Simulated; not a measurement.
# ClF3: structure types compared, part 4 of 4

2 trial structures of ClF3 are relaxed, then compared.

DFT PBE, scalar-relativistic, plane waves, PAW. The steps go on from the part before.

### Step 8. Changing settings: occupations.method fermi_dirac, occupations.width 0.2, lower_state_search standard

File input.yaml:

```yaml
crystal:
  lattice:
    - [3.9162983758, 0.0, 0.0]
    - [0.0, 3.9162983758, 0.0]
    - [0.0, 0.0, 3.9162983758]
  atoms:
    - { symbol: Cl, position: [0.0, 0.0, 0.0], spin: 1.59 }
    - { symbol: F, position: [0.0, 0.5, 0.5], spin: 0.9 }
    - { symbol: F, position: [0.5, 0.0, 0.5], spin: 0.9 }
    - { symbol: F, position: [0.5, 0.5, 0.0], spin: 0.9 }
basis:
  ecutwfc: 420
kpoints:
  mp_grid: { grid: [12, 12, 12] }
hamiltonian:
  xc: pbe
scf:
  occupations: { method: fermi_dirac, width: 0.2 }
  lower_state_search: standard
output:
  forces: true
  eigenvalues: true
  stress: true
magnetization:
  spin_polarized: true
relax:
  adjacent_minimum: "off"
  f_tol: 0.01
  max_steps: 80
  cell: { stress_tol: 0.05 }
```

Launch:

```bash
> dft run input.yaml --threads 1 --pin off --max-ram 2560MiB --backend cpu --events-out ev --progress --plain --runs-dir out
```

The program printed:

```text
Warning: RAYON_NUM_THREADS=1 ignored (pool sized by the plan → 1); use --threads N
The last accepted step is kept in <dir> (removed where the run ends without a failure and the disk answers)
band count auto-derived: 22, from the close of a first SCF at 21 (N_el = 28.0; filled up to band 14; 21 by the electrons, moments and atoms)
Engine: dft, x86_64-unknown-linux-gnu
Pseudopotentials: kind: paw
Pseudopotential: Cl, paw, valence charge 7, recommended cutoff 420 eV (normal), Cl.paw
Pseudopotential: F, paw, valence charge 7, recommended cutoff 420 eV (normal), F.paw
Functional definition: PBE
  parameter kappa = 0.804
  parameter beta = 0.06672455060314922
  exchange = pbe_x(kappa = kappa, mu = beta*pi^2/3)
  correlation = pbe_c(beta = beta)
Crystal: 4 atoms, lattice volume = 60.066 Å³
Basis set: ecut = 420 eV, 1189 PW (Γ), exchange–correlation on 54×54×54 points (8 copies of the dense FFT grid, shifted against one another)
Bands: 21, of which v1, the nominal top of the filled ones, is band 14 counted from 1 (13 counted from 0)
Symmetry: 48 space group operations
Space group: Pm-3m (ITA 221), of the structure as read, at distance tolerance 3.9e-5 Å
Magnetic group: BNS 221.92 (UNI 1594), of the structure as read, at distance tolerance 3.9e-5 Å
k-points: 84 of 1728
Non-local potential: Cl, projectors of the file, l = 0: 2, l = 1: 2, l = 2: 2
Non-local potential: F, projectors of the file, l = 0: 2, l = 1: 2, l = 2: 1
PAW form: soft (Blöchl's): semilocal exchange-correlation on the pseudo side does not see the compensation charge
PAW one-centre angular grid: Cl, 110 points (default); XC on 64 Gauss nodes
PAW one-centre angular grid: F, 110 points (default); XC on 64 Gauss nodes
Starting moments: Σ|m| = 4.29 μB on 4 of 4 sites
Initial wavefunctions: pseudopotential atomic-orbital guess
Functional: x = pbe(κ = 0.804, μ = 0.2195149727645171), c = pbe(β = 0.06672455060314922)
SCF iter   1: F=—  HF=-3494.320438 eV  |F-HF|=—  |Δ(HF+E_count)|=         —  Δρ=3.88e-2 (↑1.18e-2 ↓3.88e-2)  dr2=2.21e0  dr2_m=2.34e-1  M=3.507 μB ∫|m|=3.523 μB  β_m=0.30  ethr=3.10e-3  ⟨swp⟩=7.2  Hψ=15782  notcnv=0
preconditioner: auto → Kerker (q_TF=auto, 2.402 Å⁻¹)  [metal: Δε(μ)=0.016 eV  Ē_g=17.184 eV  σ=0.200 eV  W_gap=0.02  n_scr=18 (ndim 8)  ℏωp=25.4 eV  f_vac=0.011  D(μ)=4.59/eV (n_scr^D=56)]
spin=Collinear: Kerker preconditioning applied to the charge; magnetization (m = ρ↑ − ρ↓) channel mixes plain (no charge-response kernel on spin).
SCF iter   2: F=—  HF=-3494.187010 eV  |F-HF|=—  |Δ(HF+E_count)|=   1.33e-1  Δρ=1.85e-2 (↑7.37e-3 ↓1.85e-2)  dr2=1.71e-1  dr2_m=2.61e-2  M=3.819 μB ∫|m|=3.828 μB  β_m=0.30  ethr=3.10e-3  ⟨swp⟩=2.0  Hψ=5460  notcnv=0  defer=166
SCF iter   3: F=—  HF=-3494.171421 eV  |F-HF|=—  |Δ(HF+E_count)|=   1.56e-2  Δρ=7.73e-3 (↑4.15e-3 ↓7.73e-3)  dr2=9.06e-2  dr2_m=5.58e-3  M=3.784 μB ∫|m|=3.796 μB  β_m=0.30  ethr=6.09e-4  ⟨swp⟩=1.5  Hψ=4320  notcnv=0  defer=166
SCF iter   4: F=—  HF=-3494.160999 eV  |F-HF|=—  |Δ(HF+E_count)|=   1.04e-2  Δρ=5.60e-3 (↑5.60e-3 ↓3.65e-3)  dr2=8.63e-3  dr2_m=9.92e-3  M=3.822 μB ∫|m|=3.835 μB  β_m=1.00  ethr=3.23e-4  ⟨swp⟩=2.3  Hψ=5376  notcnv=0  defer=166
SCF iter   5: F=—  HF=-3494.163213 eV  |F-HF|=—  |Δ(HF+E_count)|=   2.21e-3  Δρ=4.58e-3 (↑9.66e-4 ↓4.58e-3)  dr2=1.22e-2  dr2_m=3.68e-3  M=3.838 μB ∫|m|=3.855 μB  β_m=0.30  ethr=3.08e-5  ⟨swp⟩=2.0  Hψ=5541  notcnv=0  defer=166
SCF iter   6: F=—  HF=-3494.166548 eV  |F-HF|=—  |Δ(HF+E_count)|=   3.33e-3  Δρ=1.39e-3 (↑9.76e-4 ↓1.39e-3)  dr2=4.23e-4  dr2_m=6.78e-4  M=3.832 μB ∫|m|=3.850 μB  β_m=1.00  ethr=3.08e-5  ⟨swp⟩=1.2  Hψ=3763  notcnv=0  defer=166
SCF iter   7: F=—  HF=-3494.168262 eV  |F-HF|=—  |Δ(HF+E_count)|=   1.71e-3  Δρ=1.15e-3 (↑3.04e-4 ↓1.15e-3)  dr2=1.86e-3  dr2_m=1.41e-4  M=3.831 μB ∫|m|=3.850 μB  β_m=0.30  ethr=1.51e-6  ⟨swp⟩=2.2  Hψ=5843  notcnv=0  defer=166
SCF iter   8: F=—  HF=-3494.169554 eV  |F-HF|=—  |Δ(HF+E_count)|=   1.29e-3  Δρ=4.17e-4 (↑4.02e-4 ↓4.17e-4)  dr2=6.87e-6  dr2_m=8.83e-5  M=3.838 μB ∫|m|=3.858 μB  β_m=1.00  ethr=1.51e-6  ⟨swp⟩=1.8  Hψ=4580  notcnv=0  defer=166
SCF iter   9: F=—  HF=-3494.170150 eV  |F-HF|=—  |Δ(HF+E_count)|=   5.96e-4  Δρ=4.15e-4 (↑1.49e-4 ↓4.15e-4)  dr2=5.01e-5  dr2_m=3.42e-5  M=3.842 μB ∫|m|=3.862 μB  β_m=0.30  ethr=2.45e-8  ⟨swp⟩=2.0  Hψ=6107  notcnv=0  defer=167
SCF iter  10: F=—  HF=-3494.170629 eV  |F-HF|=—  |Δ(HF+E_count)|=   4.79e-4  Δρ=3.28e-4 (↑1.46e-4 ↓3.28e-4)  dr2=1.71e-5  dr2_m=2.55e-5  M=3.843 μB ∫|m|=3.863 μB  β_m=1.00  ethr=2.45e-8  ⟨swp⟩=2.0  Hψ=5861  notcnv=0  defer=167
SCF iter  11: F=—  HF=-3494.170822 eV  |F-HF|=—  |Δ(HF+E_count)|=   1.93e-4  Δρ=1.33e-4 (↑6.07e-5 ↓1.33e-4)  dr2=3.86e-6  dr2_m=2.15e-6  M=3.844 μB ∫|m|=3.864 μB  β_m=1.00  ethr=2.45e-8  ⟨swp⟩=2.0  Hψ=5609  notcnv=0  defer=167
SCF iter  12: F=—  HF=-3494.170963 eV  |F-HF|=—  |Δ(HF+E_count)|=   1.41e-4  Δρ=1.32e-4 (↑5.85e-5 ↓1.32e-4)  dr2=9.75e-6  dr2_m=2.86e-6  M=3.845 μB ∫|m|=3.865 μB  β_m=0.30  ethr=1.38e-8  ⟨swp⟩=2.1  Hψ=5764  notcnv=0  defer=167
Mixer restart at iter 12: flushing history
spin-set hold released at iteration 12 (site moments contracting): the magnetisation degrees of freedom join the quasi-Newton model from the next iteration; the mixer history was flushed
SCF iter  13: F=—  HF=-3494.170974 eV  |F-HF|=—  |Δ(HF+E_count)|=   1.04e-5  Δρ=1.08e-4 (↑6.87e-5 ↓1.08e-4)  dr2=3.78e-6  dr2_m=2.51e-6  M=3.846 μB ∫|m|=3.866 μB  β_m=0.65  ethr=1.38e-8  ⟨swp⟩=2.0  Hψ=5495  notcnv=0  defer=167
SCF iter  14: F=—  HF=-3494.171061 eV  |F-HF|=—  |Δ(HF+E_count)|=   8.71e-5  Δρ=2.07e-4 (↑3.09e-5 ↓2.07e-4)  dr2=3.37e-5  dr2_m=6.40e-6  M=3.848 μB ∫|m|=3.868 μB  β_m=0.56  ethr=1.35e-8  ⟨swp⟩=2.0  Hψ=5891  notcnv=0  defer=167
SCF iter  15: F=—  HF=-3494.171058 eV  |F-HF|=—  |Δ(HF+E_count)|=   3.03e-6  Δρ=4.37e-5 (↑3.26e-5 ↓4.37e-5)  dr2=6.42e-7  dr2_m=5.67e-7  M=3.847 μB ∫|m|=3.868 μB  β_m=0.76  ethr=1.35e-8  ⟨swp⟩=2.0  Hψ=5383  notcnv=0  defer=167
SCF iter  16: F=—  HF=-3494.171058 eV  |F-HF|=—  |Δ(HF+E_count)|=   3.48e-7  Δρ=1.03e-5 (↑6.45e-6 ↓1.03e-5)  dr2=1.38e-7  dr2_m=1.48e-8  M=3.847 μB ∫|m|=3.868 μB  β_m=0.88  ethr=2.29e-9  ⟨swp⟩=2.8  Hψ=5625  notcnv=0  defer=167
SCF iter  17: F=-3494.171058 eV  HF=-3494.171058 eV  |F-HF|=9.04e-9  |Δ(HF+E_count)|=   1.38e-9  Δρ=4.96e-6 (↑2.11e-6 ↓4.96e-6)  dr2=2.11e-8  dr2_m=3.37e-9  M=3.848 μB ∫|m|=3.868 μB  ethr=3.57e-10  ⟨swp⟩=7.8  Hψ=13598  notcnv=0
SCF 1, on 21 bands, converged in 17 iterations: F = -3494.171058 eV; the run's SCF on all bands comes behind
Bands: 22, of which v1, the nominal top of the filled ones, is band 14 counted from 1 (13 counted from 0)
Initial density: handed on by an earlier stage of this run
Starting moments: Σ|m| = 4.29 μB on 4 of 4 sites; this step starts from the density that it was given
iter 1 solved again at ethr=5.05e-8 eV; its pass at ethr=3.10e-3 eV (dr2=1.41e-5 eV) is discarded
SCF iter   1: F=—  HF=-3494.171058 eV  |F-HF|=—  |Δ(HF+E_count)|=         —  Δρ=5.01e-6 (↑2.12e-6 ↓5.01e-6)  dr2=2.15e-8  dr2_m=3.44e-9  M=3.848 μB ∫|m|=3.868 μB  β_m=0.30  ethr=5.05e-8  ⟨swp⟩=3.2  Hψ=28084  notcnv=0
preconditioner: auto → Kerker (q_TF=auto, 2.402 Å⁻¹)  [metal: Δε(μ)=0.003 eV  Ē_g=17.420 eV  σ=0.200 eV  W_gap=0.00  n_scr=18 (ndim 8)  ℏωp=25.4 eV  f_vac=0.011  D(μ)=4.86/eV (n_scr^D=56)]
spin=Collinear: Kerker preconditioning applied to the charge; magnetization (m = ρ↑ − ρ↓) channel mixes plain (no charge-response kernel on spin).
SCF iter   2: F=-3494.171058 eV  HF=-3494.171058 eV  |F-HF|=9.78e-9  |Δ(HF+E_count)|=   1.55e-9  Δρ=4.56e-6 (↑1.73e-6 ↓4.56e-6)  dr2=1.37e-8  dr2_m=3.00e-9  M=3.848 μB ∫|m|=3.868 μB  ethr=7.67e-11  ⟨swp⟩=5.1  Hψ=12755  notcnv=0
SCF 2 converged in 2 iterations: F = -3494.171058 eV  dr2 = 1.37e-8
relax step   1: F+E_penalty+E_count = -3494.17105809 eV  Δ(F+E_penalty+E_count) = +0.000e0 eV  max|allowed force component| = 5.785e-30 eV/Å  Δτ_max = 0.0000 Å  P = -3.142 GPa  Ω = 60.066 Å³  (19 SCF iters, dr2 threshold 1.00e-7 eV, accepted)
[... from here on, the SCF cycles and remarks between the steps are left out ...]
relax step   2: F+E_penalty+E_count = -3494.26182781 eV  Δ(F+E_penalty+E_count) = -9.077e-2 eV  max|allowed force component| = 3.992e-30 eV/Å  Δτ_max = 0.0000 Å  P = -0.646 GPa  Ω = 54.518 Å³  energy of the carried Pulay correction = +2.354e-2 eV  (8 SCF iters, dr2 threshold 4.00e-7 eV, accepted)
relax step   3: F+E_penalty+E_count = -3494.27018343 eV  Δ(F+E_penalty+E_count) = -8.356e-3 eV  max|allowed force component| = 7.428e-30 eV/Å  Δτ_max = 0.0000 Å  P = -0.018 GPa  Ω = 53.246 Å³  energy of the carried Pulay correction = +2.926e-2 eV  (7 SCF iters, dr2 threshold 4.00e-7 eV, accepted)
relax step   4: F+E_penalty+E_count = -3494.25608246 eV  Δ(F+E_penalty+E_count) = +1.410e-2 eV  max|allowed force component| = 1.220e-29 eV/Å  Δτ_max = 0.0000 Å  P = -0.638 GPa  Ω = 53.246 Å³  stress off target by 6.38e-1 GPa  SCF on the basis re-selected at this cell (its energy is not comparable with the rows above)  (8 SCF iters)
relax step   5: F+E_penalty+E_count = -3494.26412510 eV  Δ(F+E_penalty+E_count) = -8.043e-3 eV  max|allowed force component| = 4.174e-30 eV/Å  Δτ_max = 0.0000 Å  P = +0.017 GPa  Ω = 51.994 Å³  energy of the carried Pulay correction = +5.681e-3 eV  (7 SCF iters, dr2 threshold 4.00e-7 eV, accepted)
relax step   6: F+E_penalty+E_count = -3494.25897031 eV  Δ(F+E_penalty+E_count) = +5.155e-3 eV  max|allowed force component| = 5.818e-30 eV/Å  Δτ_max = 0.0000 Å  P = -0.120 GPa  Ω = 51.994 Å³  stress off target by 1.20e-1 GPa  SCF on the basis re-selected at this cell (its energy is not comparable with the rows above)  (7 SCF iters)
relax step   7: F+E_penalty+E_count = -3494.26013711 eV  Δ(F+E_penalty+E_count) = -1.167e-3 eV  max|allowed force component| = 3.928e-30 eV/Å  Δτ_max = 0.0000 Å  P = -0.022 GPa  Ω = 51.770 Å³  energy of the carried Pulay correction = +1.068e-3 eV  (7 SCF iters, dr2 threshold 3.61e-8 eV, accepted)
relax step   8: F+E_penalty+E_count = -3494.25909737 eV  Δ(F+E_penalty+E_count) = +1.040e-3 eV  max|allowed force component| = 1.643e-29 eV/Å  Δτ_max = 0.0000 Å  P = -0.038 GPa  Ω = 51.770 Å³  stress off target by 3.81e-2 GPa  SCF on the basis re-selected at this cell (its energy is not comparable with the rows above)  (7 SCF iters)
basis re-selected at this cell: Δ(F+E_penalty+E_count) = +1.040e-3 eV, ΔP = -0.016 GPa vs the last step (what re-selecting the basis moved, of the pressure what is left beyond the Pulay correction that the steps carried, after the strain that the cell walked since its last selection, with what the two solves' SCF thresholds leave and, on support functions, any second-order correction that the steps lacked; it is no measure of the basis error at this ecutwfc). This SCF's stress stands 3.81e-2 GPa from its target on what of the cell is left free (relax.cell.stress_tol is 5.00e-2 GPa) and its largest allowed force component is 1.64e-29 eV/Å (relax.f_tol is 1.00e-2 eV/Å): within both
SCF converged after 7 iterations
Magnetization: 3.3393 μB (15.6696 up, 12.3304 down)
Absolute magnetization: 3.3561 μB (∫|ρ↑−ρ↓|, with the PAW one-centre terms)
Spin contamination: 0.0051 ħ² per cell (⟨S²⟩ above its minimum at these occupations)
Per-site moments (μB) at R_I (Å): [(1.1608575336447051, 1.0870956219685206), (0.6889696172588946, 1.0870956219685206), (0.6889696172588944, 1.0870956219685206), (0.6889696172588944, 1.0870956219685206)]
Free energy (F): -3494.259097 eV
Harris-Foulkes:  -3494.259097 eV  (|F-HF|=1.36e-12)
Internal energy: -3493.616315 eV  (E = F + TS)
E sigma→0 (E₀):  -3493.937706 eV
Entropy (-TS):   -0.642782 eV (-160.696 meV/atom)
Fermi energy:    0.877859 eV
--- Per-component energies (eV) ---
  E_band       = -162.497489
  E_kinetic    = 759.384052
  E_local      = -1782.290389  (includes V_loc(G=0)·N_el)
  E_nonlocal   = 251.164610
  E_hartree    = 607.692796
  E_xc         = -337.623654
  E_vxc        = -416.971045  (∫ρ·V_xc dr)
  E_paw        = -1255.967349  (= ΣΔE_a)
  E_vpaw       = -189.176474  (= ΣTr[D̂ρ^β])
  E_aug_tail   = 0.006184  (compensation charges beyond the density's cutoff)
  E_ewald      = -1735.982565
  E_smearing   = -0.642782  (= −TS)
  E_closure    = -0.000000  (closes the sum)
  Σ components = -3494.259097   (vs F -3494.259097, Δ=0.00e0)
--- Forces (eV/Å), atoms counted from 1 ---
  atom   1  Cl    -0.00000000     0.00000000     0.00000000
  atom   2  F      0.00000000     0.00000000    -0.00000000
  atom   3  F      0.00000000     0.00000000     0.00000000
  atom   4  F      0.00000000    -0.00000000     0.00000000
  max |Σ_I F_I| component: 3.11e-29 eV/Å
--- Stress (GPa, compression-positive) ---
       -0.038135       0.000000      -0.000000
        0.000000      -0.038135      -0.000000
       -0.000000      -0.000000      -0.038135
  P = ⅓ Tr σ = -0.0381 GPa (-0.381 kbar)
--- Band table (eV; the first three rows and the last of 168) ---
  k-point 0 ↑: bands = ["-20.7700", "-19.7297", "-19.7297", "-13.7010", "-3.3435", "-3.3435", "-3.3435", "-1.0191", "-1.0191", "-1.0191", "-0.6475", "-0.6475", "-0.6475", "0.7949", "0.7949", "0.7949", "12.0251", "12.0251", "12.5926", "15.3424", "15.3424", "15.3424"]
  k-point 1 ↑: bands = ["-20.7524", "-19.7446", "-19.7288", "-13.7127", "-3.3071", "-3.3071", "-3.2889", "-1.0369", "-1.0346", "-1.0346", "-0.6650", "-0.6596", "-0.6596", "0.6930", "0.7628", "0.7628", "12.0962", "12.1637", "12.7272", "15.3689", "15.3808", "15.3808"]
  k-point 2 ↑: bands = ["-20.7013", "-19.7884", "-19.7262", "-13.7447", "-3.2000", "-3.2000", "-3.1289", "-1.1063", "-1.1063", "-1.0862", "-0.7139", "-0.6696", "-0.6696", "0.4080", "0.6739", "0.6739", "12.2937", "12.5111", "13.1576", "15.4432", "15.4844", "15.4844"]
  k-point 83 ↓: bands = ["-18.7822", "-18.7822", "-18.7822", "-12.2203", "-3.1299", "-3.1299", "-3.1299", "-1.9140", "0.8466", "0.8466", "0.8466", "1.1290", "1.1290", "2.3431", "2.3431", "2.3431", "14.3430", "14.3430", "14.3430", "18.5010", "18.5010", "19.4829"]
--- Relaxed structure (5 steps of the walk, 5 accepted, 3 SCFs on fresh bases) ---
  F+E_penalty+E_count = -3494.25909737 eV   max|allowed force component| = 1.643e-29 eV/Å   (the final SCF, on the basis selected at the relaxed cell)
  cell:  # Å, volume = 51.7698 Å³
    - [3.7269948416589016, -1.6049416203226967e-33, 3.8518598887744726e-34]
    - [4.65433069893582e-34, 3.7269948416589016, -1.6049416203226965e-35]
    - [3.8518598887744726e-34, -1.6049416203226965e-35, 3.7269948416589016]
  atoms:
    - { symbol: Cl, position: [5.090619323871624e-36, -1.792922529171758e-36, -1.0245271595273557e-36] }
    - { symbol: F, position: [2.0170378451957176e-36, 0.5, 0.5] }
    - { symbol: F, position: [0.5, -1.2806589495034412e-36, 0.5] }
    - { symbol: F, position: [0.5, 0.5, -3.838090123692393e-48] }
```

It took 2 min on 1 thread of Intel Xeon at 2.70GHz, shared host; peak memory 0.45 GiB.

| run | ending | energy change | pressure (GPa) | gap (eV) | abs. moment (μB) | force (eV/Å) | cycles | time |
| --- | --- | --- | --- | --- | --- | --- | --- | --- |
| step 7 | converged | 0 | 0.0 | 0.00 | 4.02 | 0.00 | - | 1.7 min |
| variant | converged | -1.9 meV/atom (σ→0) | 0.0 | 0.00 | 3.36 | 0.00 | 70 | 2 min |

Changing the smearing and search for lower states moves the energy by -1.9 meV/atom (σ→0 values), and the absolute moment goes from 4.02 to 3.36 μB and the final volume goes from 52.74 to 51.77 Å³.

### Step 9. Results

The summary covers parts 1 to 4.

Formation energies count from the elements, computed with the same settings in runs not shown here.

| candidate | start | space group at the end | atoms | volume (Å³/atom) | energy above the lowest (meV/atom) | gap on the mesh (eV) | formation energy (eV/atom) | largest moment (μB) |
| --- | --- | --- | --- | --- | --- | --- | --- | --- |
| A | BiF3 (D0_3) type (Fm-3m, No. 225) | Fm-3m | 4 | 12.99 | 0.0 | 0.00 | +0.512 | 1.45 |
| B | Cu3Au (L1_2) type (Pm-3m, No. 221) | Pm-3m | 4 | 13.19 | 61.4 | 0.00 | +0.574 | 1.47 |

A (Fm-3m) is lowest, 61 meV/atom under B. The ranking holds among these candidates alone. The lowest formation energy here, +0.51 eV/atom, is positive, so the elements lie lower than the structures tried; another structure of the compound can lie lower.
